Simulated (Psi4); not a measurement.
**r2SCAN/6-311+G(d,p) run of AlCl2F (SMILES [F][Al]([Cl])[Cl])**

What is the vertical singlet–triplet gap of AlCl2F at r2SCAN/6-311+G**? 

The results are computed with Psi4 1.11.

## Step 1: The system as given

The species is AlCl2F (4 atoms), meant as a singlet with charge 0. As SMILES, `[F][Al]([Cl])[Cl]`. The shape comes from GFN2-xTB, which is rough for such elements, and wasn't checked as a minimum.

Bond lengths: Al1–Cl2 2.019 Å, Al1–Cl3 2.019 Å, Al1–F4 1.655 Å. Angles: Cl2–Al1–Cl3 127.3°, Cl2–Al1–F4 116.4°, Cl3–Al1–F4 116.4°.

## Step 2: The energy at r2SCAN/6-311+G(d,p)

Input file alcl2f.json:

```json
{
  "schema_name": "qcschema_input",
  "schema_version": 1,
  "molecule": {
    "schema_name": "qcschema_molecule",
    "schema_version": 2,
    "symbols": ["Al", "Cl", "Cl", "F"],
    "geometry": [-0.03341036, -0.05576582, -5.669e-05, 3.76987134, -0.35247172, 0.0269097, -2.10071405, 3.14987109, -0.03068915, -1.63574693, -2.74163356, 0.00383614],
    "molecular_charge": 0,
    "molecular_multiplicity": 1,
    "fix_symmetry": "c1",
    "fix_com": true,
    "fix_orientation": true
  },
  "driver": "energy",
  "model": {
    "method": "r2scan",
    "basis": "6-311+G**"
  },
  "keywords": {
    "puream": true,
    "e_convergence": 1e-09,
    "d_convergence": 1e-08,
    "scf_type": "pk",
    "dft_radial_points": 99,
    "dft_spherical_points": 590
  }
}
```

Launch:

```
$ psi4 --qcschema alcl2f.json -n 1 --memory 1600MB
```

stdout:

```text
[...]
  Running in c1 symmetry.
[...]
  Nuclear repulsion =  247.327666126931831
[...]
  Multiplicity = 1
[...]
  Nalpha       = 28
  Nbeta        = 28
[...]
    Number of basis functions: 112
[...]
   @RKS iter   1: -1262.66610769532690   -2.19900e-01   6.01395e-03 DIIS/ADIIS
[...]
   @RKS iter  11: -1262.81497450080997   -4.09273e-12   2.68738e-09 DIIS
[...]
    Orbital Energies [Eh]
    ---------------------
    Doubly Occupied:
       1A   -101.230173     2A   -101.230154     3A    -55.833948
       4A    -24.468859     5A     -9.391555     6A     -9.391531
       7A     -7.134529     8A     -7.134507     9A     -7.130482
      10A     -7.130459    11A     -7.129571    12A     -7.129548
      13A     -4.146513    14A     -2.688336    15A     -2.682631
      16A     -2.682418    17A     -1.126912    18A     -0.816018
      19A     -0.805411    20A     -0.456213    21A     -0.407818
      22A     -0.403044    23A     -0.390484    24A     -0.370529
      25A     -0.346968    26A     -0.342667    27A     -0.335444
      28A     -0.322449
[...]
  @RKS Final Energy: -1262.81497450080997
   => Energetics <=
    Nuclear Repulsion Energy =            247.3276661269318311
    One-Electron Energy =               -2240.5435554308542123
    Two-Electron Energy =                 816.0754866912556054
    DFT Exchange-Correlation Energy =     -85.6745718881435039
    Empirical Dispersion Energy =           0.0000000000000000
    VV10 Nonlocal Energy =                  0.0000000000000000
    Total Energy =                      -1262.8149745008099671
[...]
 Multipole Moments:
 ------------------------------------------------------------------------------------
     Multipole            Electronic (a.u.)      Nuclear  (a.u.)        Total (a.u.)
 ------------------------------------------------------------------------------------
 L = 1.  Multiply by 2.5417464519 to convert [e a0] to [Debye]
 Dipole X            :        -13.0279345           13.2196169            0.1916824
 Dipole Y            :        -21.8340582           22.1561316            0.3220734
 Dipole Z            :          0.0298128           -0.0304624           -0.0006496
 Magnitude           :                                                    0.3747984
[...]
```

The result, in JSON:

```text
{
 "driver": "energy",
 "model": {
  "method": "r2scan",
  "basis": "6-311+G**"
 },
 "success": true,
 "return_result": -1262.81497450081,
 "properties": {
  "calcinfo_nbasis": 112,
  "calcinfo_nmo": 112,
  "calcinfo_nalpha": 28,
  "calcinfo_nbeta": 28,
  "calcinfo_natom": 4,
  "nuclear_repulsion_energy": 247.32766612693183,
  "return_energy": -1262.81497450081,
  "scf_one_electron_energy": -2240.543555430854,
  "scf_two_electron_energy": 816.0754866912556,
  "scf_xc_energy": -85.6745718881435,
  "scf_dipole_moment": [0.19168238273835847, 0.32207340400913864, -0.0006495688223961751],
  "scf_total_energy": -1262.81497450081,
  "scf_iterations": 11
 }
}
```

It took 36 s on 1 thread of Intel Xeon Platinum 8375C at 2.90GHz (Ice Lake), shared host; peak memory 0.63 GiB.

## Step 3: The triplet: energy and forces at U-r2SCAN/6-311+G(d,p)

Input file alcl2f.dat:

```
memory 1.6 GB

molecule molecule1 {
  0 3
  Al
  Cl 1 2.018776
  Cl 1 2.018573 2 127.2802
  F 1 1.655012 3 116.3624 2 179.98969
  units angstrom
  symmetry c1
}

set globals {
  basis                6-311+G**
  reference            uks
  puream               true
  e_convergence        1e-09
  d_convergence        1e-08
  scf_type             pk
  dft_radial_points    99
  dft_spherical_points 590
  maxiter              200
}

gradient('r2scan')
```

Launch:

```
$ psi4 alcl2f.dat alcl2f.out -n 1
```

alcl2f.out:

```text
[...]
  Running in c1 symmetry.
[...]
  Nuclear repulsion =  247.327656968329194
[...]
  Multiplicity = 3
[...]
  Nalpha       = 29
  Nbeta        = 27
[...]
    Number of basis functions: 112
[...]
   @UKS iter   1: -1262.40641941451895    3.97885e-02   6.06526e-03 DIIS/ADIIS
[...]
   @UKS iter  17: -1262.57446969864827   -2.50111e-12   3.47762e-09 DIIS
[...]
   @S^2 Observed:                2.005663660E+00
[...]
    Orbital Energies [Eh]
    ---------------------
    Alpha Occupied:
       1A   -101.280875     2A   -101.280842     3A    -55.804154
       4A    -24.484263     5A     -9.441409     6A     -9.441381
       7A     -7.188353     8A     -7.188320     9A     -7.181676
      10A     -7.181649    11A     -7.178126    12A     -7.178100
      13A     -4.118080    14A     -2.657408    15A     -2.656018
      16A     -2.655896    17A     -1.139492    18A     -0.865614
      19A     -0.856755    20A     -0.479259    21A     -0.433266
      22A     -0.431608    23A     -0.403260    24A     -0.401914
      25A     -0.400216    26A     -0.384385    27A     -0.377165
      28A     -0.370538    29A     -0.108089
    Alpha Virtual:
[...]
  @UKS Final Energy: -1262.57446969864827
   => Energetics <=
    Nuclear Repulsion Energy =            247.3276569683291939
    One-Electron Energy =               -2239.0843562007712535
    Two-Electron Energy =                 814.7446269702589916
    DFT Exchange-Correlation Energy =     -85.5623974364651474
    Empirical Dispersion Energy =           0.0000000000000000
    VV10 Nonlocal Energy =                  0.0000000000000000
    Total Energy =                      -1262.5744696986482722
[...]
 Multipole Moments:
 ------------------------------------------------------------------------------------
     Multipole            Electronic (a.u.)      Nuclear  (a.u.)        Total (a.u.)
 ------------------------------------------------------------------------------------
 L = 1.  Multiply by 2.5417464519 to convert [e a0] to [Debye]
 Dipole X            :         -0.0008272            0.0000898           -0.0007374
 Dipole Y            :         -0.1180052            0.8224906            0.7044854
 Dipole Z            :         -0.0583360            0.4075843            0.3492483
 Magnitude           :                                                    0.7863044
[...]
  -Total Gradient:
     Atom            X                  Y                   Z
    ------   -----------------  -----------------  -----------------
       1       -0.000053801087     0.033438420798     0.016511449527
       2        0.000016066508    -0.000016993832    -0.075586361191
       3        0.000016069168    -0.060202231978     0.045807334298
       4        0.000022355997     0.026452364422     0.013106047565
[...]
```

Run time: 83 s. Hardware: 1 thread of Intel Xeon Platinum 8375C at 2.90GHz (Ice Lake), shared host; peak memory 0.63 GiB.

## Step 4: Summary of results

At r2SCAN/6-311+G**:

```
                                        quantity           value
                           singlet: total energy  -1262.81497 Eh
                          singlet: dipole moment          0.95 D
                            singlet: HOMO energy        -8.77 eV
                            singlet: LUMO energy        -1.85 eV
                          singlet: HOMO–LUMO gap         6.92 eV
                           triplet: total energy  -1262.57447 Eh
                          triplet: dipole moment          2.00 D
     triplet: HOMO energy (highest over α and β)        -2.94 eV
                                   triplet: ⟨S²⟩           2.006
               triplet: largest force on an atom      3.890 eV/Å
vertical energy of the triplet above the singlet        6.544 eV
```

What this shows: At this shape the triplet lies 6.54 eV (631 kJ/mol) above the singlet.
